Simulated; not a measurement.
Predict the output of the script below (Python API).

`ch3bbrn.py`:
```python
import dft as az

system = (
    az.Crystal.molecule()
    .atom("Br", (0.1546, -2.0323, 2.0052))
    .atom("B", (-0.1171, -0.5002, 0.6784))
    .atom("C", (0.4017, 0.5974, -0.2985))
    .atom("N", (-0.8959, 0.367, -0.3272))
    .atom("H", (0.9885, 0.206, -1.1884))
    .atom("H", (0.6927, 1.5729, 0.2036))
    .atom("H", (-1.1632, -0.2789, -1.1188))
)

calculation = system.calculation().basis(gaussian="def2-SVP")

methods = ["mp2", "ccsd", "ccsd_t"]
batch = az.Session.batch([calculation.correlation(m).input() for m in methods])
reports = sorted(batch.plan().execute().molecular_reports, key=lambda each: each["member"])
print(f"Hartree-Fock reference {reports[0]['reference_energy_ev'] / 27.211386246:.6f} Ha")
best = reports[-1]["free_energy_ev"] - reports[-1]["reference_energy_ev"]
for method, each in zip(methods, reports):
    gained = each["free_energy_ev"] - each["reference_energy_ev"]
    print(f"{method:8s} total {each['free_energy_ev'] / 27.211386246:.6f} Ha  correlation {gained:9.4f} eV  ({100 * gained / best:.1f} % of the last)")
```

Output of `python ch3bbrn.py`:
```text
Hartree-Fock reference -2690.701360 Ha
mp2      total -2691.314532 Ha  correlation  -16.6853 eV  (93.0 % of the last)
ccsd     total -2691.340491 Ha  correlation  -17.3916 eV  (96.9 % of the last)
ccsd_t   total -2691.360682 Ha  correlation  -17.9411 eV  (100.0 % of the last)
```

What to keep in mind:
- Total energies depend on the basis set; only differences at equal settings carry meaning.
- The geometry is a force-field or estimated start, not a minimum of this method, and the basis set is short of its limit. A lower total doesn't mark the better method: functionals have no common bound, and MP2 and coupled cluster aren't variational.
- Inner cores stay frozen; a filled d shell under the valence of the heavier atoms is correlated with it.

Run time: the run behind this (7 atoms in its input) needed 22 s of wall time on one thread of Intel Xeon at 2.3 GHz. The host was shared, and the program was a development build.
